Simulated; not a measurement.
# Zn2PCl: optical response, part 2 of 4

The task, for Zn2PCl: relax the cell, tighten the relaxation for response calculations, get the dielectric function and estimate band transport.

DFT PBEsol, scalar-relativistic, plane waves, PAW. This is a trial structure built by rule; it need not be a known or stable form of this composition.

## (4) The relaxation

Input file input.yaml:

```yaml
crystal:
  lattice:
    - [1.8421920293, 1.063590064, 5.9733900149]
    - [-1.8421920293, 1.063590064, 5.9733900149]
    - [0.0, -2.127180128, 5.9733900149]
  atoms:
    - { symbol: Zn, position: [0.2311624477, 0.2311624477, 0.2311624477] }
    - { symbol: Zn, position: [0.7688375523, 0.7688375523, 0.7688375523] }
    - { symbol: P, position: [0.5, 0.5, 0.5] }
    - { symbol: Cl, position: [0.0, 0.0, 0.0] }
basis:
  ecutwfc: 420
kpoints:
  mp_grid: { grid: [15, 15, 15] }
hamiltonian:
  xc: pbesol
scf:
  occupations: { method: gaussian, width: 0.1 }
output:
  forces: true
  stress: true
  eigenvalues: true
relax:
  adjacent_minimum: "off"
  f_tol: 0.005
  max_steps: 80
  cell: { stress_tol: 0.05 }
```

Output:

```text
Warning: RAYON_NUM_THREADS=1 ignored (pool sized by the plan → 1); use --threads N
basis.fft_grid_basis auto: the FFT boxes are laid along the combinations [[1, 0, -1], [0, 1, -1], [0, 0, 1]] of the cell's own vectors, 3.684, 3.684 and 6.341 Å long. The dense box has 25×25×45 points. Along the cell's own vectors, as sized, it would have 45×45×45, 3.24 times as many. Of the 12 symmetry operations that the crystal satisfies within crystal.symmetry.tolerance (time reversal apart; of a slab, those that keep its plane) the dense box along the cell's own vectors carries 12, and the one as laid loses 8 of those. basis.fft_grid_basis: typed keeps the cell's own vectors: state it where this run's energies or levels are differenced outside the engine with another run's, or held beside a run that keeps those vectors.
Engine: dft, x86_64-unknown-linux-gnu
Pseudopotentials: kind: paw
Pseudopotential: Zn, paw, valence charge 12, recommended cutoff 420 eV (normal), Zn.paw
Pseudopotential: P, paw, valence charge 5, recommended cutoff 420 eV (normal), P.paw
Pseudopotential: Cl, paw, valence charge 7, recommended cutoff 420 eV (normal), Cl.paw
Functional definition: PBEsol
  exchange = pbesol_x
  correlation = pbesol_c
Crystal: 4 atoms, lattice volume = 70.223 Å³
Basis set: ecut = 420 eV, 1387 PW (Γ), FFT grids on a1−a3, a2−a3, a3, exchange–correlation on 50×50×90 points (8 copies of the dense FFT grid, shifted against one another)
Bands: 22, of which v1, the nominal top of the filled ones, is band 18 counted from 1 (17 counted from 0)
Symmetry: 12 space group operations
Space group: R-3m (ITA 166), of the structure as read, at distance tolerance 4.1e-5 Å
k-points: 344 of 3375
Non-local potential: Zn, projectors of the file, l = 0: 2, l = 1: 2, l = 2: 3, l = 3: 1
Non-local potential: P, projectors of the file, l = 0: 2, l = 1: 2, l = 2: 2
Non-local potential: Cl, projectors of the file, l = 0: 2, l = 1: 2, l = 2: 2
PAW form: soft (Blöchl's): semilocal exchange-correlation on the pseudo side does not see the compensation charge
PAW frozen core: Zn, regenerated for the run's functional, and the local potential with it (the file was generated under x = pbe(κ = 0.804, μ = 0.2195149727645171), c = pbe(β = 0.06672455060314922))
PAW frozen core: P, regenerated for the run's functional, and the local potential with it (the file was generated under x = pbe(κ = 0.804, μ = 0.2195149727645171), c = pbe(β = 0.06672455060314922))
PAW frozen core: Cl, regenerated for the run's functional, and the local potential with it (the file was generated under x = pbe(κ = 0.804, μ = 0.2195149727645171), c = pbe(β = 0.06672455060314922))
PAW one-centre angular grid: Zn, 590 points (default); XC on 64 Gauss nodes
PAW one-centre angular grid: P, 110 points (default); XC on 64 Gauss nodes
PAW one-centre angular grid: Cl, 110 points (default); XC on 64 Gauss nodes
Initial density: superposition of atomic densities (neutral atoms: chi_scale 0, normalization atom), corrected by the library's trained network
Initial wavefunctions: pseudopotential atomic-orbital guess
Functional: x = pbesol(κ = 0.804, μ = 0.12345679012345678), c = pbesol(β = 0.046)
SCF iter   1: F=—  HF=-8363.948486 eV  |F-HF|=—  |Δ(HF+E_count)|=         —  Δρ=7.17e-3  dr2=3.34e-2  ethr=1.77e-3  ⟨swp⟩=6.0  Hψ=40266  notcnv=0
preconditioner: auto → Kerker (q_TF=auto, 2.441 Å⁻¹)  [metal: Δε(μ)=0.003 eV  Ē_g=10.239 eV  σ=0.100 eV  W_gap=0.02  n_scr=22 (ndim 8)  ℏωp=26.6 eV  f_vac=0.002  D(μ)=0.89/eV (n_scr^D=2)]
SCF iter   2: F=—  HF=-8363.939471 eV  |F-HF|=—  |Δ(HF+E_count)|=   9.01e-3  Δρ=2.88e-3  dr2=9.05e-3  ethr=9.29e-5  ⟨swp⟩=2.0  Hψ=15361  notcnv=0
SCF iter   3: F=—  HF=-8363.937421 eV  |F-HF|=—  |Δ(HF+E_count)|=   2.05e-3  Δρ=2.10e-3  dr2=2.18e-3  ethr=2.52e-5  ⟨swp⟩=2.0  Hψ=13082  notcnv=0
SCF iter   4: F=—  HF=-8363.936632 eV  |F-HF|=—  |Δ(HF+E_count)|=   7.89e-4  Δρ=5.22e-4  dr2=1.35e-4  ethr=6.07e-6  ⟨swp⟩=2.0  Hψ=12910  notcnv=0
SCF iter   5: F=—  HF=-8363.936680 eV  |F-HF|=—  |Δ(HF+E_count)|=   4.83e-5  Δρ=1.39e-4  dr2=1.95e-5  ethr=3.76e-7  ⟨swp⟩=2.0  Hψ=13742  notcnv=0
SCF iter   6: F=—  HF=-8363.936675 eV  |F-HF|=—  |Δ(HF+E_count)|=   5.55e-6  Δρ=5.61e-5  dr2=1.95e-6  ethr=5.41e-8  ⟨swp⟩=2.0  Hψ=13741  notcnv=0
SCF iter   7: F=—  HF=-8363.936674 eV  |F-HF|=—  |Δ(HF+E_count)|=   1.23e-7  Δρ=1.48e-5  dr2=1.85e-7  ethr=5.41e-9  ⟨swp⟩=2.5  Hψ=13581  notcnv=0
SCF iter   8: F=-8363.936674 eV  HF=-8363.936674 eV  |F-HF|=2.32e-9  |Δ(HF+E_count)|=   5.07e-9  Δρ=3.44e-6  dr2=8.26e-9  ethr=2.78e-10  ⟨swp⟩=7.0  Hψ=36530  notcnv=0
SCF 1 converged in 8 iterations: F = -8363.936674 eV  dr2 = 8.26e-9
relax step   1: F+E_penalty+E_count = -8363.93667446 eV  Δ(F+E_penalty+E_count) = +0.000e0 eV  max|allowed force component| = 4.912e-2 eV/Å  Δτ_max = 0.0000 Å  P = +0.096 GPa  Ω = 70.223 Å³  (8 SCF iters, dr2 threshold 1.00e-7 eV, accepted)
Crystal: 4 atoms, lattice volume = 70.197 Å³
Basis set: ecut = 420 eV, 1401 PW (Γ), FFT grids on a1−a3, a2−a3, a3, exchange–correlation on 50×50×90 points (8 copies of the dense FFT grid, shifted against one another)
Initial density: handed on by an earlier stage of this run
Initial wavefunctions: those handed on with the density
iter 1 solved again at ethr=4.48e-7 eV; its pass at ethr=3.10e-3 eV (dr2=1.61e-4 eV) is discarded
SCF iter   1: F=—  HF=-8363.937280 eV  |F-HF|=—  |Δ(HF+E_count)|=         —  Δρ=5.93e-4  dr2=1.53e-4  ethr=4.48e-7  ⟨swp⟩=2.8  Hψ=43511  notcnv=0
preconditioner: auto → Kerker (q_TF=auto, 2.441 Å⁻¹)  [metal: Δε(μ)=0.003 eV  Ē_g=10.288 eV  σ=0.100 eV  W_gap=0.01  n_scr=22 (ndim 8)  ℏωp=26.6 eV  f_vac=0.000  D(μ)=0.89/eV (n_scr^D=2)]
SCF iter   2: F=—  HF=-8363.937228 eV  |F-HF|=—  |Δ(HF+E_count)|=   5.22e-5  Δρ=3.06e-4  dr2=4.28e-5  ethr=4.24e-7  ⟨swp⟩=2.2  Hψ=12956  notcnv=0
SCF iter   3: F=—  HF=-8363.937214 eV  |F-HF|=—  |Δ(HF+E_count)|=   1.33e-5  Δρ=1.16e-4  dr2=1.44e-5  ethr=1.19e-7  ⟨swp⟩=2.0  Hψ=11396  notcnv=0
SCF iter   4: F=—  HF=-8363.937210 eV  |F-HF|=—  |Δ(HF+E_count)|=   4.50e-6  Δρ=4.67e-5  dr2=5.77e-6  ethr=4.00e-8  ⟨swp⟩=2.0  Hψ=11743  notcnv=0
SCF iter   5: F=—  HF=-8363.937209 eV  |F-HF|=—  |Δ(HF+E_count)|=   1.47e-6  Δρ=1.52e-5  dr2=7.25e-7  ethr=1.60e-8  ⟨swp⟩=2.9  Hψ=13383  notcnv=0
SCF iter   6: F=-8363.937208 eV  HF=-8363.937208 eV  |F-HF|=2.17e-8  |Δ(HF+E_count)|=   1.65e-7  Δρ=5.60e-6  dr2=5.56e-8  ethr=4.44e-10  ⟨swp⟩=4.7  Hψ=38051  notcnv=0
SCF 2 converged in 6 iterations: F = -8363.937208 eV  dr2 = 5.56e-8
relax step   2: F+E_penalty+E_count = -8363.93720832 eV  Δ(F+E_penalty+E_count) = -5.339e-4 eV  max|allowed force component| = 1.724e-2 eV/Å  Δτ_max = 0.0059 Å  P = +0.056 GPa  Ω = 70.197 Å³  energy of the carried Pulay correction = +1.128e-5 eV  (6 SCF iters, dr2 threshold 1.60e-7 eV, accepted)
Crystal: 4 atoms, lattice volume = 70.208 Å³
iter 1 solved again at ethr=9.80e-8 eV; its pass at ethr=3.10e-3 eV (dr2=3.53e-5 eV) is discarded
SCF iter   1: F=—  HF=-8363.937271 eV  |F-HF|=—  |Δ(HF+E_count)|=         —  Δρ=2.81e-4  dr2=3.68e-5  ethr=9.80e-8  ⟨swp⟩=3.2  Hψ=41830  notcnv=0
preconditioner: auto → Kerker (q_TF=auto, 2.441 Å⁻¹)  [metal: Δε(μ)=0.002 eV  Ē_g=10.280 eV  σ=0.100 eV  W_gap=0.01  n_scr=22 (ndim 8)  ℏωp=26.6 eV  f_vac=0.000  D(μ)=0.89/eV (n_scr^D=2)]
SCF iter   2: F=—  HF=-8363.937255 eV  |F-HF|=—  |Δ(HF+E_count)|=   1.53e-5  Δρ=1.41e-4  dr2=8.90e-6  ethr=9.80e-8  ⟨swp⟩=2.1  Hψ=13031  notcnv=0
SCF iter   3: F=—  HF=-8363.937251 eV  |F-HF|=—  |Δ(HF+E_count)|=   4.43e-6  Δρ=5.73e-5  dr2=2.68e-6  ethr=2.47e-8  ⟨swp⟩=2.0  Hψ=12361  notcnv=0
SCF iter   4: F=—  HF=-8363.937250 eV  |F-HF|=—  |Δ(HF+E_count)|=   9.53e-7  Δρ=1.87e-5  dr2=8.71e-7  ethr=7.43e-9  ⟨swp⟩=2.0  Hψ=12058  notcnv=0
SCF iter   5: F=—  HF=-8363.937250 eV  |F-HF|=—  |Δ(HF+E_count)|=   1.69e-7  Δρ=6.95e-6  dr2=1.62e-7  ethr=2.42e-9  ⟨swp⟩=2.8  Hψ=13959  notcnv=0
SCF iter   6: F=-8363.937250 eV  HF=-8363.937250 eV  |F-HF|=3.52e-9  |Δ(HF+E_count)|=   3.79e-8  Δρ=2.36e-6  dr2=8.19e-9  ethr=5.16e-11  ⟨swp⟩=4.5  Hψ=38235  notcnv=0
SCF 3 converged in 6 iterations: F = -8363.937250 eV  dr2 = 8.19e-9
relax step   3: F+E_penalty+E_count = -8363.93724968 eV  Δ(F+E_penalty+E_count) = -4.136e-5 eV  max|allowed force component| = 1.370e-3 eV/Å  Δτ_max = 0.0027 Å  P = +0.003 GPa  Ω = 70.208 Å³  energy of the carried Pulay correction = +6.298e-6 eV  (6 SCF iters, dr2 threshold 1.86e-8 eV, accepted)
Initial wavefunctions: pseudopotential atomic-orbital guess (no wavefunctions were taken with the density)
iter 1 solved again at ethr=1.85e-7 eV; its pass at ethr=3.10e-3 eV (dr2=6.67e-5 eV) is discarded
SCF iter   1: F=—  HF=-8363.937216 eV  |F-HF|=—  |Δ(HF+E_count)|=         —  Δρ=9.77e-5  dr2=1.48e-7  ethr=1.85e-7  ⟨swp⟩=3.2  Hψ=59435  notcnv=0
preconditioner: auto → Kerker (q_TF=auto, 2.441 Å⁻¹)  [metal: Δε(μ)=0.002 eV  Ē_g=10.279 eV  σ=0.100 eV  W_gap=0.01  n_scr=22 (ndim 8)  ℏωp=26.6 eV  f_vac=0.000  D(μ)=0.89/eV (n_scr^D=2)]
SCF iter   2: F=—  HF=-8363.937231 eV  |F-HF|=—  |Δ(HF+E_count)|=   1.49e-5  Δρ=4.95e-5  dr2=4.11e-8  ethr=4.12e-10  ⟨swp⟩=2.2  Hψ=12851  notcnv=0
SCF iter   3: F=—  HF=-8363.937237 eV  |F-HF|=—  |Δ(HF+E_count)|=   6.41e-6  Δρ=1.49e-6  dr2=2.66e-9  ethr=1.14e-10  ⟨swp⟩=2.2  Hψ=10634  notcnv=0
SCF iter   4: F=—  HF=-8363.937237 eV  |F-HF|=—  |Δ(HF+E_count)|=  7.11e-10  Δρ=7.32e-7  dr2=1.38e-9  ethr=7.38e-12  ⟨swp⟩=2.0  Hψ=11873  notcnv=0
SCF iter   5: F=—  HF=-8363.937237 eV  |F-HF|=—  |Δ(HF+E_count)|=  3.46e-11  Δρ=4.34e-7  dr2=4.67e-10  ethr=3.84e-12  ⟨swp⟩=2.9  Hψ=13225  notcnv=0
SCF iter   6: F=-8363.937237 eV  HF=-8363.937237 eV  |F-HF|=2.18e-11  |Δ(HF+E_count)|=  1.04e-10  Δρ=2.45e-7  dr2=3.30e-11  ethr=1.00e-12  ⟨swp⟩=4.8  Hψ=37885  notcnv=0
SCF 4 converged in 6 iterations: F = -8363.937237 eV  dr2 = 3.30e-11
relax step   4: F+E_penalty+E_count = -8363.93723741 eV  Δ(F+E_penalty+E_count) = +1.227e-5 eV  max|allowed force component| = 1.406e-3 eV/Å  Δτ_max = 0.0000 Å  P = +0.002 GPa  Ω = 70.208 Å³  stress off target by 7.23e-3 GPa  SCF on the basis re-selected at this cell (its energy is not comparable with the rows above)  (6 SCF iters)
basis re-selected at this cell: Δ(F+E_penalty+E_count) = +1.227e-5 eV, ΔP = -0.000 GPa vs the last step (what re-selecting the basis moved, of the pressure what is left beyond the Pulay correction that the steps carried, after the strain that the cell walked since its last selection, with what the two solves' SCF thresholds leave and, on support functions, any second-order correction that the steps lacked; it is no measure of the basis error at this ecutwfc). This SCF's stress stands 7.23e-3 GPa from its target on what of the cell is left free (relax.cell.stress_tol is 5.00e-2 GPa) and its largest allowed force component is 1.41e-3 eV/Å (relax.f_tol is 5.00e-3 eV/Å): within both
SCF converged after 6 iterations
Free energy (F): -8363.937237 eV
Harris-Foulkes:  -8363.937237 eV  (|F-HF|=2.18e-11)
Internal energy: -8363.932800 eV  (E = F + TS)
E sigma→0 (E₀):  -8363.935019 eV
Entropy (-TS):   -0.004437 eV (-1.109 meV/atom)
Fermi energy:    8.114102 eV
--- Per-component energies (eV) ---
  E_band       = 53.093347
  E_kinetic    = 493.292270
  E_local      = -3855.155138  (includes V_loc(G=0)·N_el)
  E_nonlocal   = 1295.291761
  E_hartree    = 1602.665709
  E_xc         = -437.805644
  E_vxc        = -286.393300  (∫ρ·V_xc dr)
  E_paw        = -4778.853486  (= ΣΔE_a)
  E_vpaw       = -799.273103  (= ΣTr[D̂ρ^β])
  E_aug_tail   = -0.000640  (compensation charges beyond the density's cutoff)
  E_ewald      = -2685.086870
  E_core_change = 1.719238  (= ΣΔE_core)
  E_smearing   = -0.004437  (= −TS)
  E_closure    = -0.000000  (closes the sum)
  Σ components = -8363.937237   (vs F -8363.937237, Δ=0.00e0)
--- Forces (eV/Å), atoms counted from 1 ---
  atom   1  Zn    -0.00000000     0.00000000    -0.00140575
  atom   2  Zn     0.00000000    -0.00000000     0.00140575
  atom   3  P      0.00000000     0.00000000    -0.00000000
  atom   4  Cl     0.00000000     0.00000000     0.00000000
  max |Σ_I F_I| component: 2.31e-18 eV/Å
--- Stress (GPa, compression-positive) ---
       -0.000018       0.000000      -0.000000
        0.000000      -0.000018       0.000000
       -0.000000       0.000000       0.007232
  P = ⅓ Tr σ = 0.0024 GPa (0.024 kbar)
--- Band table (eV; the first three rows and the last of 344) ---
  k-point 0: bands = ["-8.1136", "-3.7733", "0.3310", "0.6394", "0.6394", "0.9351", "0.9351", "1.0335", "1.0335", "1.0835", "1.2212", "1.2212", "1.9038", "5.0754", "5.0754", "6.5913", "8.5195", "8.5195", "8.8129", "11.4662", "12.4198", "12.4198"]
  k-point 1: bands = ["-8.0936", "-3.7353", "0.3656", "0.6457", "0.6470", "0.9291", "0.9352", "1.0224", "1.0373", "1.0787", "1.2209", "1.2258", "1.9337", "4.8920", "5.0506", "6.5729", "7.9700", "8.3892", "9.1145", "11.7523", "12.2230", "12.6185"]
  k-point 2: bands = ["-8.0364", "-3.6227", "0.4508", "0.6626", "0.6711", "0.9156", "0.9356", "0.9944", "1.0492", "1.0680", "1.2199", "1.2384", "2.0274", "4.4513", "4.9816", "6.4962", "6.9844", "8.0699", "9.6927", "11.3082", "12.8554", "13.1265"]
  k-point 343: bands = ["-8.0531", "-3.9958", "0.6703", "0.6824", "0.6937", "0.9440", "0.9466", "0.9742", "0.9889", "1.0821", "1.2066", "1.2104", "3.2491", "3.8175", "5.0330", "5.0745", "8.0389", "8.3874", "11.6427", "11.8298", "12.6745", "12.8456"]
--- Relaxed structure (3 steps of the walk, 3 accepted, 1 SCFs on fresh bases) ---
  F+E_penalty+E_count = -8363.93723741 eV   max|allowed force component| = 1.406e-3 eV/Å   (the final SCF, on the basis selected at the relaxed cell)
  cell:  # Å, volume = 70.2084 Å³
    - [1.8393613072304626, 1.0619557458664903, 5.990517209810868]
    - [-1.8393613072304626, 1.0619557458664903, 5.990517209810868]
    - [1.0189717854113646e-18, -2.1239114917329807, 5.990517209810868]
  atoms:
    - { symbol: Zn, position: [0.2316433816608122, 0.2316433816608122, 0.2316433816608122] }
    - { symbol: Zn, position: [0.7683566183391874, 0.7683566183391874, 0.7683566183391874] }
    - { symbol: P, position: [0.5, 0.5, 0.5] }
    - { symbol: Cl, position: [1.815053378033362e-20, 1.8150533780333633e-20, 1.8150533780333745e-20] }
```

Run time: 61 s. Hardware: 1 thread of an x86-64 CPU, shared host; peak memory 0.74 GiB.

The steps of the relaxation:

| step | energy from step 1 (eV/cell) | largest force component (eV/Å) | pressure (GPa) | volume (Å³) |
| --- | --- | --- | --- | --- |
| 1 | 0.0000 | 0.0491 | 0.10 | 70.22 |
| 2 | -0.0005 | 0.0172 | 0.06 | 70.20 |
| 3 | -0.0006 | 0.0014 | 0.00 | 70.21 |
| 4 | -0.0006 | 0.0014 | 0.00 | 70.21 |

Step 1 is the start. Step 4 repeats the geometry before it on a plane-wave basis chosen anew for that cell, so its energy need not be comparable with the rows above.

Lengths and angles in the start's conventional setting:

|  | before | after | change |
| --- | --- | --- | --- |
| a (Å) | 3.684 | 3.679 | -0.2 % |
| b (Å) | 3.684 | 3.679 | -0.2 % |
| c (Å) | 17.920 | 17.972 | +0.3 % |
| volume (Å³/atom) | 17.56 | 17.55 | 0.0 % |
| shortest distance (Å) | 2.421 | 2.424 | +0.1 % |
| space group (0.01 Å) | R-3m | R-3m | same |

Forces and stress were held to the start's 12 operations: a distortion of lower symmetry was not tested.

The cell was built by a swap of Ba by Zn in Ba2PCl; it need not be the stable form of this composition.

[end of part 2 of 4]
